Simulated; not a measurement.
# CHF3Mo (Mo(CH)F3): the cost of one run

The runs use an electronic-structure code, Gaussian basis; the settings change from run to run.

1 further run of the same task is left out (set aside as unsound or not needed).

**1. The geometry**

An earlier PBE-D4/def2-SVP relaxation fixed the geometry. Mo takes a core potential in def2 sets; no spin-orbit term is included.

6 atoms, charge 0, spin multiplicity 1.

Atoms are counted from 1 here; the program's logs count them from 0.

Bond lengths: Mo1–C2 1.723 Å, Mo1–F4 1.858 Å, Mo1–F5 1.859 Å, Mo1–F6 1.859 Å, C2–H3 1.101 Å. Angles: C2–Mo1–F4 104.2°, C2–Mo1–F5 104.2°, C2–Mo1–F6 104.1°, F4–Mo1–F5 114.2°, F4–Mo1–F6 114.2°, F5–Mo1–F6 114.2°, Mo1–C2–H3 179.7°.

**2. wB97M-V/def2-SVPD**

Options: unrestricted orbitals.

in.yaml reads:

```yaml
crystal:
  periodic: [false, false, false]
  atoms:
    - {symbol: Mo, position_ang: [-0.009282, -0.006144, -0.530295]}
    - {symbol: C, position_ang: [0.018008, 0.014084, 1.192554]}
    - {symbol: H, position_ang: [0.041062, 0.027875, 2.293196]}
    - {symbol: F, position_ang: [1.784774, -0.006871, -1.014721]}
    - {symbol: F, position_ang: [-0.922666, 1.546238, -0.988823]}
    - {symbol: F, position_ang: [-0.911895, -1.575182, -0.951911]}
basis:
  gaussian: {orbitals: def2-SVPD}
magnetization: {spin_polarized: true, initial_magnetization: 0}
hamiltonian: {xc: {name: wB97M-V}}
output: {forces: true}
```

Run with:

```sh
$ dft run in.yaml --threads 4 --pin off --events-out ev --progress --plain --max-ram 3916MiB
```

**Question.** How long does this run take on 4 threads of Arm Neoverse V2, shared host, and how much memory does it need?

About 17 s, with a peak of 0.68 GiB.
